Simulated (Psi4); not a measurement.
# CBr2Cl2 (dibromodichloromethane): HSE06/6-31G(d) (spherical functions)

Aim: the energy change on altering one bond length of CBr2Cl2 (dibromodichloromethane) at HSE06/6-31G* (spherical functions), from 2 runs. 

The results are computed with Psi4 1.11.

5 further runs of the same task are left out: 4 that didn't finish, 1 set aside as unsound or not needed.

## Step 1: The system as given

The species is CBr2Cl2 (5 atoms), meant as a singlet with charge 0. SMILES: `ClC(Cl)(Br)Br`. The coordinates come from a PBE0-D4/def2-TZVP relaxation.

Bond lengths: Cl1–C2 1.755 Å, C2–Cl3 1.755 Å, C2–Br4 1.940 Å, C2–Br5 1.940 Å. Angles: Cl1–C2–Cl3 109.9°, Cl1–C2–Br4 109.5°, Cl1–C2–Br5 109.5°, Cl3–C2–Br4 109.5°, Cl3–C2–Br5 109.5°, Br4–C2–Br5 109.1°.

## Step 2: A single-point energy at HSE06/6-31G(d) (spherical functions)

File cbr2cl2.dat:

```
memory 1600 MB

molecule mol {
  0 1
  Cl     0.575900    -0.931900     1.411700
  C     -0.009600    -0.014800     0.034300
  Cl    -1.436900     0.900100     0.488900
  Br    -0.454900    -1.231600    -1.410000
  Br     1.375400     1.204500    -0.566200
  symmetry c1
  no_reorient
  no_com
}

set basis 6-31G*
set puream true
set e_convergence 1e-09
set d_convergence 1e-08
set scf_type pk
set dft_radial_points 99
set dft_spherical_points 590

energy('hse06')
print_variables()
```

On the command line:

```console
$ psi4 cbr2cl2.dat cbr2cl2.out -n 1
```

cbr2cl2.out:

```text
[...]
  Running in c1 symmetry.
[...]
  Nuclear repulsion =  851.445547359331613
[...]
  Multiplicity = 1
[...]
  Nalpha       = 55
  Nbeta        = 55
[...]
    Number of basis functions: 114
[...]
   @RKS iter   1: -6104.62836545012578   -2.25542e+00   1.77174e-02 DIIS/ADIIS
[...]
   @RKS iter  11: -6105.18768475304114    5.45697e-12   3.22428e-09 DIIS
[...]
    Orbital Energies [Eh]
    ---------------------
    Doubly Occupied:
       1A   -483.247193     2A   -483.247182     3A   -101.729161
       4A   -101.729145     5A    -62.685609     6A    -62.685594
       7A    -56.454782     8A    -56.454771     9A    -56.450380
      10A    -56.450375    11A    -56.450370    12A    -56.450365
      13A    -10.451406    14A     -9.553911    15A     -9.553877
      16A     -8.812266    17A     -8.812254    18A     -7.288317
      19A     -7.288300    20A     -7.276875    21A     -7.276869
      22A     -7.276853    23A     -7.276846    24A     -6.622148
      25A     -6.622136    26A     -6.606771    27A     -6.606760
      28A     -6.606759    29A     -6.606749    30A     -2.684506
      31A     -2.684482    32A     -2.680150    33A     -2.680145
      34A     -2.680133    35A     -2.680113    36A     -2.667717
[...]
  @RKS Final Energy: -6105.18768475304114
   => Energetics <=
    Nuclear Repulsion Energy =            851.4455473593316128
    One-Electron Energy =              -10183.3227607360495313
    Two-Electron Energy =                3412.1629057315490172
    DFT Exchange-Correlation Energy =    -185.4733771078726932
    Empirical Dispersion Energy =           0.0000000000000000
    VV10 Nonlocal Energy =                  0.0000000000000000
    Total Energy =                      -6105.1876847530411396
[...]
 Multipole Moments:
 ------------------------------------------------------------------------------------
     Multipole            Electronic (a.u.)      Nuclear  (a.u.)        Total (a.u.)
 ------------------------------------------------------------------------------------
 L = 1.  Multiply by 2.5417464519 to convert [e a0] to [Debye]
 Dipole X            :        -33.1015652           33.1134819            0.0119167
 Dipole Y            :          2.9817536           -2.9817989           -0.0000452
 Dipole Z            :         69.2340220          -69.2603522           -0.0263303
 Magnitude           :                                                    0.0289014
[...]
```

Run time: 26 s. Hardware: 1 thread of AMD EPYC 9R14 (Zen 4), shared host; peak memory 0.82 GiB.

## Step 3: The distorted shape: energy and forces at HSE06/6-31G(d) (spherical functions)

File run.py:

```python
import psi4

psi4.set_memory(1600000000)
psi4.set_num_threads(1)
psi4.set_output_file('cbr2cl2.out', False)

geom = psi4.geometry("""
0 1
Cl
C 1 1.75531
Cl 2 1.755246 1 109.89729
Br 2 1.940334 3 109.45334 1 120.22684
Br 2 2.5226 3 109.45182 1 -120.22946
symmetry c1
""")

psi4.set_options({
    'basis': '6-31G*',
    'puream': True,
    'e_convergence': 1e-09,
    'd_convergence': 1e-08,
    'scf_type': 'pk',
    'dft_radial_points': 99,
    'dft_spherical_points': 590,
})

result, w = psi4.gradient("HSE06", molecule=geom, return_wfn=True)
psi4.oeprop(w, "DIPOLE", "MULLIKEN_CHARGES", "WIBERG_LOWDIN_INDICES", title="HSE06")
print('gradient / Eh bohr^-1')
print(result.np.round(6))
print(f'energy = {w.energy():.10f} Eh')
for k, v in sorted(psi4.core.scalar_variables().items()):
    print(f'{k:45s} {v:18.10f}')
```

On the command line:

```console
$ python run.py
```

cbr2cl2.out, shortened:

```text
[...]
  Running in c1 symmetry.
[...]
  Nuclear repulsion =  781.022570099266090
[...]
  Multiplicity = 1
[...]
  Nalpha       = 55
  Nbeta        = 55
[...]
    Number of basis functions: 114
[...]
   @RKS iter   1: -6104.48518609099756   -2.45583e+00   1.80107e-02 ADIIS/DIIS
[...]
   @RKS iter  14: -6105.14788988073087   -9.09495e-11   3.31207e-09 DIIS
[...]
  @RKS Final Energy: -6105.14788988073087
   => Energetics <=
    Nuclear Repulsion Energy =            781.0225700992660904
    One-Electron Energy =              -10042.5456395374858403
    Two-Electron Energy =                3341.7421486492326039
    DFT Exchange-Correlation Energy =    -185.3669690917436981
    Empirical Dispersion Energy =           0.0000000000000000
    VV10 Nonlocal Energy =                  0.0000000000000000
    Total Energy =                      -6105.1478898807299629
[...]
  -Total Gradient:
     Atom            X                  Y                   Z
    ------   -----------------  -----------------  -----------------
       1       -0.011242579234    -0.006438730550    -0.011824240975
       2       -0.002549256439    -0.001005985133    -0.000688878959
       3       -0.011240770918    -0.013291694409    -0.002036392789
       4       -0.014629764572    -0.002745661950    -0.001927118378
       5        0.039662122149     0.023471555002     0.016469255920
[...]
 Multipole Moments:
 ------------------------------------------------------------------------------------
     Multipole            Electronic (a.u.)      Nuclear  (a.u.)        Total (a.u.)
 ------------------------------------------------------------------------------------
 L = 1.  Multiply by 2.5417464519 to convert [e a0] to [Debye]
 Dipole X            :          0.3156544           -1.0800860           -0.7644316
 Dipole Y            :          7.4295092           -7.8104753           -0.3809661
 Dipole Z            :          5.2123747           -5.4795558           -0.2671811
 Magnitude           :                                                    0.8949171
[...]
  Mulliken Charges: (a.u.)
   Center  Symbol    Alpha    Beta     Spin     Total
       1    CL     8.42549  8.42549  0.00000  0.14902
       2     C     3.14828  3.14828  0.00000 -0.29655
       3    CL     8.42547  8.42547  0.00000  0.14906
[...]
```

The script printed:

```text
gradient / Eh bohr^-1
[[-0.011243 -0.006439 -0.011824]
 [-0.002549 -0.001006 -0.000689]
 [-0.011241 -0.013292 -0.002036]
 [-0.01463  -0.002746 -0.001927]
 [ 0.039662  0.023472  0.016469]]
energy = -6105.1478898807 Eh
CURRENT ENERGY                                  -6105.1478898807
CURRENT REFERENCE ENERGY                        -6105.1478898807
DD SOLVATION ENERGY                                 0.0000000000
DFT FUNCTIONAL TOTAL ENERGY                     -6105.1478898807
DFT TOTAL ENERGY                                -6105.1478898807
DFT VV10 ENERGY                                     0.0000000000
DFT XC ENERGY                                    -185.3669690917
GRID ELECTRONS ALPHA                               55.0000003074
GRID ELECTRONS BETA                                55.0000003074
GRID ELECTRONS TOTAL                              110.0000006147
NUCLEAR REPULSION ENERGY                          781.0225700993
ONE-ELECTRON ENERGY                            -10042.5456395375
PCM POLARIZATION ENERGY                             0.0000000000
PE ENERGY                                           0.0000000000
SCF ITERATION ENERGY                            -6105.1478898807
SCF ITERATIONS                                     14.0000000000
SCF TOTAL ENERGY                                -6105.1478898807
TWO-ELECTRON ENERGY                              3341.7421486492
XC GRID RADIAL POINTS                              99.0000000000
XC GRID SPHERICAL POINTS                          590.0000000000
XC GRID TOTAL POINTS                           266061.0000000000
```

It took 56 s on 1 thread of AMD EPYC 9R14 (Zen 4), shared host; peak memory 0.82 GiB.

## Step 4: What came out

Level: HSE06/6-31G* (spherical functions).

| quantity | value |
| --- | --- |
| first shape: total energy | -6105.18768 Eh |
| first shape: dipole moment | 0.07 D |
| first shape: HOMO energy | -7.97 eV |
| first shape: LUMO energy | -2.62 eV |
| first shape: HOMO–LUMO gap | 5.35 eV |
| distorted shape: total energy | -6105.14789 Eh |
| distorted shape: dipole moment | 2.27 D |
| distorted shape: HOMO energy | -7.73 eV |
| distorted shape: LUMO energy | -4.80 eV |
| distorted shape: HOMO–LUMO gap | 2.93 eV |
| distorted shape: largest force on an atom | 2.517 eV/Å |
| energy change with the C2–Br5 bond stretched from 1.940 to 2.523 Å | 1.083 eV |

With the C2–Br5 bond stretched from 1.940 to 2.523 Å the energy rises by 1.08 eV (25 kcal/mol). The first shape isn't relaxed at this level, so the change isn't measured from a minimum.
